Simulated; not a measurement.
# HfTeSe4: a trial structure relaxed

Aim: relax a trial structure of HfTeSe4 and see where it ends.

Program: an electronic-structure code. Level of theory: DFT PBE, scalar-relativistic, plane waves, PAW. These are calculated values, not measurements.

## Step 1: The structure to begin with

It takes space group I4/mmm (No. 139, tetragonal). Conventional cell: a = 6.156 Å, b = 6.156 Å, c = 10.047 Å, α = 90.00°, β = 90.00°, γ = 90.00°. Hf (site symmetry 4/mmm) has 8 Se at 3.29 Å in its first shell of neighbours. Te (site symmetry 4/mmm) has 8 Se at 3.29 Å in its first shell of neighbours. Se (site symmetry 2mm) is surrounded by 2 Se at 2.31 to 2.71 Å and 2 Hf at 3.29 Å and 2 Te at 3.29 Å.

Coordinates:

```
CELL_PARAMETERS angstrom
-3.07793 3.07793 5.02358
3.07793 -3.07793 5.02358
3.07793 3.07793 -5.02358
ATOMIC_POSITIONS crystal
Hf 0.50000 0.50000 0.00000
Te 0.00000 0.00000 0.00000
Se 0.88509 0.38509 0.50000
Se 0.38509 0.88509 0.50000
Se 0.11491 0.61491 0.50000
Se 0.61491 0.11491 0.50000
```

The cell is invented: random cell by space group and Wyckoff sites (I4/mmm, No. 139). Lengths come from tabulated atomic sizes and are only a guess.

## Step 2: Probe: one point on a coarse mesh

Input file input.yaml:

```yaml
crystal:
  lattice:
    - [-3.07793312, 3.07793312, 5.02358119]
    - [3.07793312, -3.07793312, 5.02358119]
    - [3.07793312, 3.07793312, -5.02358119]
  atoms:
    - { symbol: Hf, position: [0.5, 0.5, 0.0] }
    - { symbol: Te, position: [0.0, 0.0, 0.0] }
    - { symbol: Se, position: [0.8850883, 0.3850883, 0.5] }
    - { symbol: Se, position: [0.3850883, 0.8850883, 0.5] }
    - { symbol: Se, position: [0.1149117, 0.6149117, 0.5] }
    - { symbol: Se, position: [0.6149117, 0.1149117, 0.5] }
basis:
  ecutwfc: 420
kpoints:
  mp_grid: { grid: [4, 4, 4] }
hamiltonian:
  xc: pbe
scf:
  occupations: { method: gaussian, width: 0.1 }
  lower_state_search: "off"
output:
  forces: true
  stress: true
  eigenvalues: true
```

Command:

```sh
$ dft run input.yaml --threads 1 --pin off --max-ram 2560MiB --backend cpu --events-out ev --progress --plain --runs-dir out
```

Output (excerpt; [...] marks lines left out):

```text
Warning: RAYON_NUM_THREADS=1 ignored (pool sized by the plan → 1); use --threads N
[...]
Pseudopotentials: kind: paw
Pseudopotential: Hf, paw, valence charge 26, recommended cutoff 420 eV (normal), Hf.paw
Pseudopotential: Te, paw, valence charge 16, recommended cutoff 420 eV (normal), Te.paw
Pseudopotential: Se, paw, valence charge 16, recommended cutoff 420 eV (normal), Se.paw
Functional definition: PBE
[...]
Crystal: 6 atoms, lattice volume = 190.367 Å³
Basis set: ecut = 420 eV, 3705 PW (Γ), exchange–correlation on 90×90×90 points (8 copies of the dense FFT grid, shifted against one another)
Bands: 64, of which v1, the nominal top of the filled ones, is band 53 counted from 1 (52 counted from 0)
[...]
SCF converged after 10 iterations
Free energy (F): -44574.020171 eV
[...]
E sigma→0 (E₀):  -44573.991063 eV
Entropy (-TS):   -0.058217 eV (-9.703 meV/atom)
Fermi energy:    7.776689 eV
[...]
--- Forces (eV/Å), atoms counted from 1 ---
  atom   1  Hf     0.00000000     0.00000000    -0.00000000
  atom   2  Te     0.00000000     0.00000000     0.00000000
  atom   3  Se     0.00000000     0.00000000    -1.41543603
  atom   4  Se    -0.00000000     0.00000000    -1.41543603
  atom   5  Se     0.00000000     0.00000000     1.41543603
  atom   6  Se    -0.00000000     0.00000000     1.41543603
[...]
--- Stress (GPa, compression-positive) ---
       -9.383821       0.000000      -0.000000
        0.000000      -9.383821      -0.000000
       -0.000000      -0.000000      10.716536
  P = ⅓ Tr σ = -2.6837 GPa (-26.837 kbar)
--- Band table (eV; the first three rows and the last of 13) ---
[...]
```

Wall time 5.3 s (1 thread of Intel Xeon 6975P-C (Granite Rapids), shared host); peak memory 0.6 GiB.

The probe gives pressure -2.7 GPa, largest force 1.42 eV/Å, gap on this mesh none (metal). A cheap, loose relaxation comes first.

## Step 3: Rough relaxation on the coarse mesh

Changes to input.yaml since step 2:

```diff
@@ -25 +25,6 @@
   eigenvalues: true
+relax:
+  adjacent_minimum: "off"
+  f_tol: 0.04
+  max_steps: 70
+  cell: { stress_tol: 0.4 }
```

Command:

```sh
$ dft run input.yaml --threads 1 --pin off --max-ram 2560MiB --backend cpu --events-out ev --progress --plain --runs-dir out
```

Output:

```text
Warning: RAYON_NUM_THREADS=1 ignored (pool sized by the plan → 1); use --threads N
Engine: dft, x86_64-unknown-linux-gnu
Pseudopotentials: kind: paw
Pseudopotential: Hf, paw, valence charge 26, recommended cutoff 420 eV (normal), Hf.paw
Pseudopotential: Te, paw, valence charge 16, recommended cutoff 420 eV (normal), Te.paw
Pseudopotential: Se, paw, valence charge 16, recommended cutoff 420 eV (normal), Se.paw
Functional definition: PBE
  parameter kappa = 0.804
  parameter beta = 0.06672455060314922
  exchange = pbe_x(kappa = kappa, mu = beta*pi^2/3)
  correlation = pbe_c(beta = beta)
Crystal: 6 atoms, lattice volume = 190.367 Å³
Basis set: ecut = 420 eV, 3705 PW (Γ), exchange–correlation on 90×90×90 points (8 copies of the dense FFT grid, shifted against one another)
Bands: 64, of which v1, the nominal top of the filled ones, is band 53 counted from 1 (52 counted from 0)
Symmetry: 16 space group operations
Space group: I4/mmm (ITA 139), of the structure as read, at distance tolerance 5.8e-5 Å
k-points: 13 of 64
Non-local potential: Hf, projectors of the file, l = 0: 3, l = 1: 2, l = 2: 2, l = 3: 3
Non-local potential: Te, projectors of the file, l = 0: 2, l = 1: 2, l = 2: 2, l = 3: 2
Non-local potential: Se, projectors of the file, l = 0: 2, l = 1: 2, l = 2: 3, l = 3: 1
PAW form: soft (Blöchl's): semilocal exchange-correlation on the pseudo side does not see the compensation charge
PAW one-centre angular grid: Hf, 590 points (default); XC on 64 Gauss nodes
PAW one-centre angular grid: Te, 590 points (default); XC on 64 Gauss nodes
PAW one-centre angular grid: Se, 590 points (default); XC on 64 Gauss nodes
Initial density: superposition of atomic densities (neutral atoms: chi_scale 0, normalization atom), corrected by the library's trained network
Initial wavefunctions: pseudopotential atomic-orbital guess
Functional: x = pbe(κ = 0.804, μ = 0.2195149727645171), c = pbe(β = 0.06672455060314922)
SCF iter   1: F=—  HF=-44574.078772 eV  |F-HF|=—  |Δ(HF+E_count)|=         —  Δρ=8.95e-3  dr2=4.35e-1  ethr=1.77e-3  ⟨swp⟩=6.5  Hψ=2897  notcnv=0
preconditioner: auto → LDOS  [metal: Δε(μ)=0.040 eV  Ē_g=10.386 eV  σ=0.100 eV  W_gap=0.22  n_scr=58 (ndim 8)  ℏωp=18.6 eV  f_vac=0.137  D(μ)=11.55/eV (n_scr^D=128)  β→1.0]
SCF iter   2: F=—  HF=-44574.031106 eV  |F-HF|=—  |Δ(HF+E_count)|=   4.77e-2  Δρ=4.82e-3  dr2=8.11e-2  ethr=4.10e-4  ⟨swp⟩=2.0  Hψ=1105  notcnv=0  defer=34
SCF iter   3: F=—  HF=-44574.029787 eV  |F-HF|=—  |Δ(HF+E_count)|=   1.32e-3  Δρ=3.26e-3  dr2=5.73e-2  ethr=7.65e-5  ⟨swp⟩=2.0  Hψ=1190  notcnv=0  defer=34
SCF iter   4: F=—  HF=-44574.021294 eV  |F-HF|=—  |Δ(HF+E_count)|=   8.49e-3  Δρ=1.21e-3  dr2=8.94e-3  ethr=5.41e-5  ⟨swp⟩=2.0  Hψ=1154  notcnv=0  defer=34
SCF iter   5: F=—  HF=-44574.020137 eV  |F-HF|=—  |Δ(HF+E_count)|=   1.16e-3  Δρ=4.14e-4  dr2=4.64e-4  ethr=8.43e-6  ⟨swp⟩=2.0  Hψ=983  notcnv=0  defer=34
SCF iter   6: F=—  HF=-44574.020131 eV  |F-HF|=—  |Δ(HF+E_count)|=   6.28e-6  Δρ=3.03e-4  dr2=4.20e-4  ethr=4.38e-7  ⟨swp⟩=2.0  Hψ=1496  notcnv=0  defer=34
SCF iter   7: F=—  HF=-44574.020111 eV  |F-HF|=—  |Δ(HF+E_count)|=   2.00e-5  Δρ=1.42e-4  dr2=1.15e-4  ethr=3.97e-7  ⟨swp⟩=2.0  Hψ=888  notcnv=0  defer=34
SCF iter   8: F=—  HF=-44574.020117 eV  |F-HF|=—  |Δ(HF+E_count)|=   6.45e-6  Δρ=4.76e-5  dr2=1.48e-5  ethr=1.08e-7  ⟨swp⟩=1.2  Hψ=801  notcnv=0  defer=34
SCF iter   9: F=—  HF=-44574.020171 eV  |F-HF|=—  |Δ(HF+E_count)|=   5.40e-5  Δρ=1.20e-5  dr2=6.71e-7  ethr=1.39e-8  ⟨swp⟩=1.5  Hψ=814  notcnv=0  defer=34
SCF iter  10: F=-44574.020171 eV  HF=-44574.020171 eV  |F-HF|=3.29e-9  |Δ(HF+E_count)|=   2.99e-8  Δρ=4.57e-6  dr2=4.14e-8  ethr=9.43e-11  ⟨swp⟩=8.8  Hψ=3789  notcnv=0
SCF 1 converged in 10 iterations: F = -44574.020171 eV  dr2 = 4.14e-8
relax step   1: F+E_penalty+E_count = -44574.02017137 eV  Δ(F+E_penalty+E_count) = +0.000e0 eV  max|allowed force component| = 1.415e0 eV/Å  Δτ_max = 0.0000 Å  P = -2.684 GPa  Ω = 190.367 Å³  (10 SCF iters, dr2 threshold 1.00e-7 eV, accepted)
[... from here on, the SCF cycles and remarks between the steps are left out ...]
relax step   2: F+E_penalty+E_count = -44575.57179702 eV  Δ(F+E_penalty+E_count) = -1.552e0 eV  max|allowed force component| = 1.208e0 eV/Å  Δτ_max = 0.0218 Å  P = -3.479 GPa  Ω = 177.899 Å³  energy of the carried Pulay correction = +1.093e-3 eV  (11 SCF iters, dr2 threshold 6.00e-7 eV, accepted)
relax step   3: F+E_penalty+E_count = -44576.95471592 eV  Δ(F+E_penalty+E_count) = -1.383e0 eV  max|allowed force component| = 2.484e-1 eV/Å  Δτ_max = 0.0854 Å  P = -2.105 GPa  Ω = 162.672 Å³  energy of the carried Pulay correction = +2.533e-3 eV  (10 SCF iters, dr2 threshold 6.00e-7 eV, accepted)
relax step   4: F+E_penalty+E_count = -44577.72185304 eV  Δ(F+E_penalty+E_count) = -7.671e-1 eV  max|allowed force component| = 1.758e-1 eV/Å  Δτ_max = 0.0239 Å  P = +0.824 GPa  Ω = 151.124 Å³  energy of the carried Pulay correction = +3.712e-3 eV  (9 SCF iters, dr2 threshold 6.00e-7 eV, accepted)
relax step   5: F+E_penalty+E_count = -44577.79861108 eV  Δ(F+E_penalty+E_count) = -7.676e-2 eV  max|allowed force component| = 4.011e-1 eV/Å  Δτ_max = 0.0162 Å  P = -2.029 GPa  Ω = 157.586 Å³  energy of the carried Pulay correction = +3.043e-3 eV  (8 SCF iters, dr2 threshold 6.00e-7 eV, accepted)
relax step   6: F+E_penalty+E_count = -44577.91158496 eV  Δ(F+E_penalty+E_count) = -1.130e-1 eV  max|allowed force component| = 1.419e-1 eV/Å  Δτ_max = 0.0331 Å  P = +1.079 GPa  Ω = 151.475 Å³  energy of the carried Pulay correction = +3.675e-3 eV  (9 SCF iters, dr2 threshold 6.00e-7 eV, accepted)
relax step   7: F+E_penalty+E_count = -44577.99995988 eV  Δ(F+E_penalty+E_count) = -8.837e-2 eV  max|allowed force component| = 2.314e-1 eV/Å  Δτ_max = 0.0017 Å  P = +0.875 GPa  Ω = 151.717 Å³  energy of the carried Pulay correction = +3.649e-3 eV  (7 SCF iters, dr2 threshold 6.00e-7 eV, accepted)
relax step   8: F+E_penalty+E_count = -44578.12383192 eV  Δ(F+E_penalty+E_count) = -1.239e-1 eV  max|allowed force component| = 8.039e-2 eV/Å  Δτ_max = 0.0176 Å  P = +0.179 GPa  Ω = 152.128 Å³  energy of the carried Pulay correction = +3.606e-3 eV  (8 SCF iters, dr2 threshold 6.00e-7 eV, accepted)
relax step   9: F+E_penalty+E_count = -44578.19089746 eV  Δ(F+E_penalty+E_count) = -6.707e-2 eV  max|allowed force component| = 5.844e-2 eV/Å  Δτ_max = 0.0081 Å  P = +0.283 GPa  Ω = 151.028 Å³  energy of the carried Pulay correction = +3.722e-3 eV  (7 SCF iters, dr2 threshold 6.00e-7 eV, accepted)
relax step  10: F+E_penalty+E_count = -44578.19369713 eV  Δ(F+E_penalty+E_count) = -2.800e-3 eV  max|allowed force component| = 3.665e-2 eV/Å  Δτ_max = 0.0079 Å  P = -0.079 GPa  Ω = 152.194 Å³  energy of the carried Pulay correction = +3.599e-3 eV  (6 SCF iters, dr2 threshold 4.71e-7 eV, accepted)
relax step  11: F+E_penalty+E_count = -44578.32058974 eV  Δ(F+E_penalty+E_count) = -1.269e-1 eV  max|allowed force component| = 3.724e-2 eV/Å  Δτ_max = 0.0000 Å  P = +1.027 GPa  Ω = 152.194 Å³  stress off target by 3.02e0 GPa  SCF on the basis re-selected at this cell (its energy is not comparable with the rows above)  (7 SCF iters)
relax step  12: F+E_penalty+E_count = -44578.39828638 eV  Δ(F+E_penalty+E_count) = -7.770e-2 eV  max|allowed force component| = 9.454e-2 eV/Å  Δτ_max = 0.0273 Å  P = +0.559 GPa  Ω = 156.046 Å³  energy of the carried Pulay correction = -4.372e-4 eV  (7 SCF iters, dr2 threshold 6.00e-7 eV, accepted)
relax step  13: F+E_penalty+E_count = -44578.44550775 eV  Δ(F+E_penalty+E_count) = -4.722e-2 eV  max|allowed force component| = 3.081e-2 eV/Å  Δτ_max = 0.0513 Å  P = +0.314 GPa  Ω = 162.514 Å³  energy of the carried Pulay correction = -1.151e-3 eV  (8 SCF iters, dr2 threshold 6.00e-7 eV, accepted)
relax step  14: F+E_penalty+E_count = -44578.46938987 eV  Δ(F+E_penalty+E_count) = -2.388e-2 eV  max|allowed force component| = 6.547e-3 eV/Å  Δτ_max = 0.0317 Å  P = +0.046 GPa  Ω = 167.474 Å³  energy of the carried Pulay correction = -1.678e-3 eV  (7 SCF iters, dr2 threshold 6.00e-7 eV, accepted)
relax step  15: F+E_penalty+E_count = -44578.47529460 eV  Δ(F+E_penalty+E_count) = -5.905e-3 eV  max|allowed force component| = 2.189e-2 eV/Å  Δτ_max = 0.0255 Å  P = -0.018 GPa  Ω = 171.178 Å³  energy of the carried Pulay correction = -2.060e-3 eV  (7 SCF iters, dr2 threshold 4.41e-7 eV, accepted)
relax step  16: F+E_penalty+E_count = -44578.48137153 eV  Δ(F+E_penalty+E_count) = -6.077e-3 eV  max|allowed force component| = 2.152e-2 eV/Å  Δτ_max = 0.0000 Å  P = +0.046 GPa  Ω = 171.178 Å³  stress off target by 3.19e-1 GPa  SCF on the basis re-selected at this cell (its energy is not comparable with the rows above)  (7 SCF iters)
basis re-selected at this cell: Δ(F+E_penalty+E_count) = -6.077e-3 eV, ΔP = +0.064 GPa vs the last step (what re-selecting the basis moved, of the pressure what is left beyond the Pulay correction that the steps carried, after the strain that the cell walked since its last selection, with what the two solves' SCF thresholds leave and, on support functions, any second-order correction that the steps lacked; it is no measure of the basis error at this ecutwfc). The dense FFT grid was sized anew with the basis: this SCF ran on 60×60×60 points, the steps before it on 50×50×50, so part of this shift can come from that change (see relax.cell in the input reference). This SCF's stress stands 3.19e-1 GPa from its target on what of the cell is left free (relax.cell.stress_tol is 4.00e-1 GPa) and its largest allowed force component is 2.15e-2 eV/Å (relax.f_tol is 4.00e-2 eV/Å): within both
SCF converged after 7 iterations
Free energy (F): -44578.481372 eV
Harris-Foulkes:  -44578.481372 eV  (|F-HF|=2.40e-10)
Internal energy: -44578.449645 eV  (E = F + TS)
E sigma→0 (E₀):  -44578.465508 eV
Entropy (-TS):   -0.031726 eV (-5.288 meV/atom)
Fermi energy:    8.553580 eV
--- Per-component energies (eV) ---
  E_band       = -2073.350827
  E_kinetic    = 1071.025409
  E_local      = -21926.888922  (includes V_loc(G=0)·N_el)
  E_nonlocal   = -3937.925047
  E_hartree    = 10777.443254
  E_xc         = -839.077982
  E_vxc        = -760.159089  (∫ρ·V_xc dr)
  E_paw        = -19231.678312  (= ΣΔE_a)
  E_vpaw       = 1925.711612  (= ΣTr[D̂ρ^β])
  E_aug_tail   = -0.002528  (compensation charges beyond the density's cutoff)
  E_ewald      = -10491.345518
  E_smearing   = -0.031726  (= −TS)
  E_closure    = 0.000000  (closes the sum)
  Σ components = -44578.481372   (vs F -44578.481372, Δ=0.00e0)
--- Forces (eV/Å), atoms counted from 1 ---
  atom   1  Hf     0.00000000    -0.00000000     0.00000000
  atom   2  Te     0.00000000     0.00000000     0.00000000
  atom   3  Se    -0.00000000    -0.00000000    -0.02151709
  atom   4  Se    -0.00000000     0.00000000    -0.02151709
  atom   5  Se     0.00000000     0.00000000     0.02151709
  atom   6  Se     0.00000000    -0.00000000     0.02151709
  max |Σ_I F_I| component: 3.47e-18 eV/Å
--- Stress (GPa, compression-positive) ---
       -0.090012      -0.000000       0.000000
       -0.000000      -0.090012      -0.000000
        0.000000      -0.000000       0.318889
  P = ⅓ Tr σ = 0.0463 GPa (0.463 kbar)
--- Band table (eV; the first three rows and the last of 13) ---
  k-point 0: bands = ["-54.8218", "-38.9133", "-38.9132", "-38.9119", "-38.9117", "-38.9024", "-38.9024", "-38.8981", "-38.8981", "-38.8748", "-38.8748", "-38.8744", "-38.8744", "-38.8246", "-38.8246", "-38.8241", "-38.8241", "-38.8224", "-38.8210", "-38.8208", "-38.8195", "-29.8993", "-29.8862", "-29.8558", "-29.8555", "-29.8555", "-23.4259", "-23.3796", "-23.3796", "-6.4564", "-4.8643", "-4.8120", "-4.8120", "-4.7946", "-4.7822", "-4.7783", "-4.7783", "-4.5024", "-3.5391", "-2.9360", "-1.7835", "2.8676", "2.8676", "4.4512", "4.4512", "4.7902", "5.5400", "5.8525", "7.2448", "7.2448", "7.9256", "7.9256", "8.1169", "8.5023", "8.5767", "9.3333", "10.0372", "10.0372", "11.4382", "12.2922", "12.2922", "12.4243", "13.6425", "15.2423"]
[... 3 lines left out ...]
--- Relaxed structure (14 steps of the walk, 14 accepted, 2 SCFs on fresh bases) ---
  F+E_penalty+E_count = -44578.48137153 eV   max|allowed force component| = 2.152e-2 eV/Å   (the final SCF, on the basis selected at the relaxed cell)
  cell:  # Å, volume = 171.1781 Å³
    - [-2.3918082887766077, 2.391808288776608, 7.480583775106031]
    - [2.3918082887766077, -2.391808288776608, 7.480583775106031]
    - [2.3918082887766077, 2.391808288776608, -7.480583775106031]
  atoms:
    - { symbol: Hf, position: [0.4999999999999999, 0.4999999999999999, -3.9592956342892813e-35] }
    - { symbol: Te, position: [5.035859824797308e-20, 5.035859824797298e-20, -8.51914568317277e-35] }
    - { symbol: Se, position: [0.8869128531956161, 0.38691285319561614, 0.5] }
    - { symbol: Se, position: [0.38691285319561614, 0.8869128531956161, 0.49999999999999994] }
    - { symbol: Se, position: [0.11308714680438382, 0.6130871468043837, 0.5] }
    - { symbol: Se, position: [0.6130871468043838, 0.11308714680438382, 0.5] }
```

It took 91 s on 1 thread of Intel Xeon 6975P-C (Granite Rapids), shared host; peak memory 0.7 GiB.

The steps of the relaxation:

| step | E - E(step 1) (eV/cell) | largest force component (eV/Å) | pressure (GPa) | volume (Å³) |
| --- | --- | --- | --- | --- |
| 1 | 0.0000 | 1.4154 | -2.68 | 190.37 |
| 2 | -1.5516 | 1.2077 | -3.48 | 177.90 |
| 3 | -2.9345 | 0.2484 | -2.10 | 162.67 |
| 4 | -3.7017 | 0.1758 | 0.82 | 151.12 |
| 5 | -3.7784 | 0.4011 | -2.03 | 157.59 |
| 6 | -3.8914 | 0.1419 | 1.08 | 151.47 |
| 7 | -3.9798 | 0.2314 | 0.88 | 151.72 |
| 8 | -4.1037 | 0.0804 | 0.18 | 152.13 |
| 9 | -4.1707 | 0.0584 | 0.28 | 151.03 |
| 10 | -4.1735 | 0.0367 | -0.08 | 152.19 |
| 11 | -4.3004 | 0.0372 | 1.03 | 152.19 |
| 12 | -4.3781 | 0.0945 | 0.56 | 156.05 |
| 13 | -4.4253 | 0.0308 | 0.31 | 162.51 |
| 14 | -4.4492 | 0.0065 | 0.05 | 167.47 |
| 15 | -4.4551 | 0.0219 | -0.02 | 171.18 |
| 16 | -4.4612 | 0.0215 | 0.05 | 171.18 |

Step 1 is the start. Steps 11, 16 each repeat the geometry before them on a plane-wave basis chosen anew, so the energy can jump there without any move.

Lengths and angles in the start's conventional setting:

|  | before | after | change |
| --- | --- | --- | --- |
| a (Å) | 6.156 | 4.784 | -22.3 % |
| b (Å) | 6.156 | 4.784 | -22.3 % |
| c (Å) | 10.047 | 14.961 | +48.9 % |
| volume (Å³/atom) | 31.73 | 28.53 | -10.1 % |
| shortest distance (Å) | 2.309 | 2.930 | +26.9 % |
| space group (0.01 Å) | I4/mmm | I4/mmm | same |

Forces and stress were held to the start's 16 operations: a distortion of lower symmetry was not tested.

(Continued in part 2 of 3.)
